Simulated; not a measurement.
# Mo3F: the cost of one run

Program: an electronic-structure code. Level of theory: DFT PBE, scalar-relativistic, plane waves, PAW. These are calculated values, not measurements.

The COD entry's cell or inner coordinates are ideal or old and differ from later refinements, so a difference from it is no clean test against experiment.

### 1 Starting point

It takes space group Im-3m (No. 229, cubic). Conventional cell: a = 3.142 Å, b = 3.142 Å, c = 3.142 Å, α = 90.00°, β = 90.00°, γ = 90.00°. Mo (site symmetry m-3m) has 8 Mo at 2.72 Å as nearest neighbours.

Structure file:

```cif
data_structure
_symmetry_space_group_name_H-M 'Im-3m'
_symmetry_Int_Tables_number 229
_cell_length_a 3.1420
_cell_length_b 3.1420
_cell_length_c 3.1420
_cell_angle_alpha 90.000
_cell_angle_beta 90.000
_cell_angle_gamma 90.000
_cell_volume 31.02
loop_
_atom_site_label
_atom_site_type_symbol
_atom_site_symmetry_multiplicity
_atom_site_Wyckoff_symbol
_atom_site_fract_x
_atom_site_fract_y
_atom_site_fract_z
_atom_site_occupancy
Mo1 Mo 2 a 0.00000 0.00000 0.00000 1
```

The structure comes from the Crystallography Open Database.

### 6 Setting up the map

Atoms count from 1 in the order of the input.

F is moved along a line over the surface and along the normal, above a rigid substrate.

- position of F4 along the first surface vector, from above Mo3: 6 values from 0.00 to 2.28 Å, periodic
- height of F4 above the plane of Mo3: 7 values from 1.17 to 3.87 Å

Nothing else is relaxed. Points are written as (first, second).

(The set-up runs are not shown.)

### 7 Grid point (1.37 Å, 1.17 Å)

The input, input.yaml:

```yaml
crystal:
  lattice:
    - [2.7370203482, 0.0, 0.0]
    - [-0.9123401161, 2.5804875313, 0.0]
    - [0.0, 0.0, 21.3082144315]
  atoms:
    - { symbol: Mo, position: [0.5, 0.5, 0.1877210319] }
    - { symbol: Mo, position: [0.0, 0.0, 0.2888163121] }
    - { symbol: Mo, position: [0.5, 0.5, 0.3899066465] }
    - { symbol: F, position: [1.0, 0.5, 0.4448150483], spin: 1.0 }
basis:
  ecutwfc: 420
kpoints:
  mp_grid: { grid: [10, 10, 1] }
hamiltonian:
  xc: pbe
scf:
  occupations: { method: gaussian, width: 0.1 }
output:
  forces: true
  eigenvalues: true
  populations: true
magnetization:
  spin_polarized: true
efield:
  axis: 3
  dipole_correction: true
  ramp_width: 0.04
```

Run with:

```console
dft run input.yaml --threads 1 --pin off --max-ram 3072MiB --backend cpu --events-out ev --progress --plain --runs-dir out
```

**Question.** How long does this run take on 1 thread of Arm Neoverse V1, shared host, and how much memory does it need?

About 83 s, with a peak of 0.58 GiB.
